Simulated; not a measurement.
**One shape, several levels: doublet SrO+**

Aim: a comparison of 6 runs (U-r2SCAN0/def2-TZVPP, U-wB97X/def2-TZVPP, UB2PLYP/def2-TZVPP, UBHLYP/def2-TZVPP, RPA@PBE/def2-TZVPP, UCCSD(T)/def2-TZVPP) of doublet SrO+. 

The results are computed with an electronic-structure code.

## 1. The structure to begin with

SrO+ has 2 atoms, charge +1, and is taken as a doublet. As SMILES of the parent species, `[O][Sr]`. Geometry: relaxed at PBE0-D4/def2-TZVP. That shape belongs to the parent species and isn't relaxed for this state.

Bond lengths: O1–Sr2 1.912 Å.

## 2. The energy at U-r2SCAN0/def2-TZVPP (core potential) (run 1)

Contents of molecule.yaml:

```yaml
crystal:
  periodic: [false, false, false]
  atoms:
    - symbol: O
      position_ang: [0.000000, 0.000000, 0.045510]
    - symbol: Sr
      position_ang: [-0.000000, -0.000000, 1.957660]
basis:
  gaussian:
    orbitals: def2-TZVPP
total_charge: 1
magnetization:
  spin_polarized: true
  initial_magnetization: 1
hamiltonian:
  xc: {name: r2SCAN0}
accuracy: high
output:
  orbitals: {seedname: orbitals}
```

Launch:

```bash
$ dft run molecule.yaml --threads 1 --pin off --max-ram 3480MiB --events-out events.jsonl --progress --plain --runs-dir runs
```

The program printed:

```text
Warning: RAYON_NUM_THREADS=1 ignored (pool sized by the plan → 1); use --threads N
Functional definition: r2SCAN0
  name "r2SCAN0"
  parameter a = 0.25
  parameter k0 = 0.174
  parameter k1 = 0.065
  parameter a1 = 4.9479
  exchange = (1 - a)*r2scan_x(k0 = k0, k1 = k1, a1 = a1) + a*exact_x
  correlation = r2scan_c
968 factors; integrals over basis functions are off by at most 3.3e-9 eV
mean field evaluation 1: about -2852.1289 eV, gradient 7.9e1 eV
mean field evaluation 2: about -2668.9314 eV, gradient 1.4e2 eV
mean field evaluation 4: about -2874.2993 eV, gradient 9.5e0 eV
mean field evaluation 8: about -2874.8185 eV, gradient 9.0e-1 eV
mean field evaluation 16: about -2874.8240 eV, gradient 2.6e-4 eV
mean field evaluation 32: about -2874.7994 eV, gradient 2.5e0 eV
mean field -2874.82398112 eV, -105.6478326804 hartree, gradient 2.8e-9 eV, S^2 0.756004; 1 other end points of the search recorded, 0 dependent functions left out
reference -2874.82398385 eV, -105.6478327807 hartree; 9, 8 occupied and 62, 63 virtual orbitals, 968 factors
Total energy: -2874.82398385 eV, -105.6478327807 hartree
```

Wall time 17 s (1 thread of Arm Neoverse V2, shared host); peak memory 0.36 GiB.

## 3. The energy at U-wB97X/def2-TZVPP (core potential) (run 2)

Contents of molecule.yaml:

```yaml
crystal:
  periodic: [false, false, false]
  atoms:
    - {symbol: O, position_ang: [0.000000, 0.000000, 0.045510]}
    - {symbol: Sr, position_ang: [-0.000000, -0.000000, 1.957660]}
basis:
  gaussian: {orbitals: def2-TZVPP}
total_charge: 1
magnetization: {spin_polarized: true, initial_magnetization: 1}
hamiltonian: {xc: {name: wB97X}}
accuracy: high
output: {orbitals: {seedname: orbitals}}
```

Launch:

```bash
$ dft run molecule.yaml --threads 1 --pin off --max-ram 3480MiB --events-out events.jsonl --progress --plain --runs-dir runs
```

The program printed (excerpt; [...] marks lines left out):

```text
Warning: RAYON_NUM_THREADS=1 ignored (pool sized by the plan → 1); use --threads N
Functional definition: wB97X
  name "wB97X"
[...]
      + exact_x_lr(omega)
[...]
      + integral(e_c_pw_opposite_spin*poly(b97_u_opposite, 1, cos1, cos2, cos3, cos4))
968 factors; integrals over basis functions are off by at most 3.3e-9 eV
252 factors; integrals over basis functions are off by at most 1.2e-9 eV
[...]
mean field -2875.84378520 eV, -105.6853097893 hartree, gradient 2.4e-8 eV, S^2 0.754534; 1 other end points of the search recorded, 0 dependent functions left out
reference -2875.84378093 eV, -105.6853096322 hartree; 9, 8 occupied and 62, 63 virtual orbitals, 968 factors
Total energy: -2875.84378093 eV, -105.6853096322 hartree
```

Wall time 41 s (1 thread of Arm Neoverse V2, shared host); peak memory 0.65 GiB.

## 4. A single-point energy at UB2PLYP/def2-TZVPP (core potential) (run 3)

Contents of input.yaml:

```yaml
crystal:
  periodic: [false, false, false]
  atoms:
    - {symbol: O, position_ang: [0.000000, 0.000000, 0.045510]}
    - {symbol: Sr, position_ang: [-0.000000, -0.000000, 1.957660]}
basis:
  gaussian:
    orbitals: def2-TZVPP
total_charge: 1
hamiltonian:
  xc: {name: B2PLYP}
magnetization:
  spin_polarized: true
  initial_magnetization: 1
correlation:
  frozen_orbitals: {O: 1, Sr: 0}
accuracy: high
output: {orbitals: {seedname: orbitals}}
```

Launch:

```bash
$ dft run input.yaml --threads 1 --pin off --max-ram 3480MiB --events-out events.jsonl --progress --plain --runs-dir runs
```

The program printed (excerpt; [...] marks lines left out):

```text
Warning: RAYON_NUM_THREADS=1 ignored (pool sized by the plan → 1); use --threads N
Functional definition: B2PLYP
  name "B2PLYP"
[...]
968 factors; integrals over basis functions are off by at most 3.3e-9 eV
[...]
mean field -2869.75369631 eV, -105.4615031505 hartree, gradient 8.4e-8 eV, S^2 0.756628; 4 other end points of the search recorded, 0 dependent functions left out
1 core orbitals not correlated: weight in the atoms' cores, before any rotation towards them, 1.000 or more for the frozen orbitals, at most 0.000 for the correlated occupied ones
reference -2869.75372008 eV, -105.4615040239 hartree; 8, 7 occupied and 62, 63 virtual orbitals, 968 factors
second order -12.60130009 eV of doubles, -0.00000000 eV of singles
Total energy: -2873.15607110 eV, -105.5865381179 hartree
```

Wall time 15 s (1 thread of Arm Neoverse V2, shared host); peak memory 0.24 GiB.

Runs 4 to 5 aren't shown in full; the table further down has their settings and results.

## 5. The energy at UCCSD(T)/def2-TZVPP (core potential) (run 6)

molecule.yaml, as its differences from that of step 3:

```diff
@@ -9,4 +9,4 @@
 magnetization: {spin_polarized: true, initial_magnetization: 1}
-hamiltonian: {xc: {name: wB97X}}
+correlation: {method: ccsd_t, frozen_orbitals: {O: 1, Sr: 0}}
 accuracy: high
-output: {orbitals: {seedname: orbitals}}
+scf: {omitted_lower_state_checks: [cluster_reference, increment]}
```

Launch:

```bash
$ dft run molecule.yaml --threads 1 --pin off --max-ram 3480MiB --events-out events.jsonl --progress --plain --runs-dir runs
```

The program printed:

```text
Warning: RAYON_NUM_THREADS=1 ignored (pool sized by the plan → 1); use --threads N
[... 14 lines left out ...]
1 core orbitals not correlated: weight in the atoms' cores, before any rotation towards them, 1.000 or more for the frozen orbitals, at most 0.000 for the correlated occupied ones
[... 28 lines left out ...]
Total energy: -2869.47935955 eV, -105.4514214605 hartree
Checks for a lower state left out: cluster_reference, increment
```

Run time: 8.7 s. Hardware: 1 thread of Arm Neoverse V2, shared host; peak memory 0.42 GiB.

## 6. The series

```tsv
run	level	frozen core orbitals	energy (Eh)	HOMO energy (eV)	LUMO energy (eV)	⟨S²⟩	wall time
1	U-r2SCAN0/def2-TZVPP (core potential)	–	-105.647833	-13.30	-7.90	0.756	17 s
2	U-wB97X/def2-TZVPP (core potential)	–	-105.685310	-15.56	-6.03	0.755	41 s
3	UB2PLYP/def2-TZVPP (core potential)	1	-105.586538	-14.49	-6.33	0.757	15 s
4	UBHLYP/def2-TZVPP (core potential)	–	-105.609638	-14.58	-6.79	0.756	12 s
5	RPA@PBE/def2-TZVPP (core potential)	1	-105.632410	–	–	0.753	15 s
6	UCCSD(T)/def2-TZVPP (core potential)	1	-105.451421	–	–	0.762	8.7 s
```

## 7. Results

| quantity | value |
| --- | --- |
| run 6: total energy | -105.45142 Eh |
| run 6: correlation energy (1 core orbital frozen) | -418.0 mEh |
| run 6: (T) correction | -12.31 mEh |
| run 6: ⟨S²⟩ of the reference determinant | 0.762 |
| run 6: T1 diagnostic | 0.014 |

**Reading.** Totals of different functionals can't be ranked against each other. All runs together took 1.8 min, the longest 41 s.
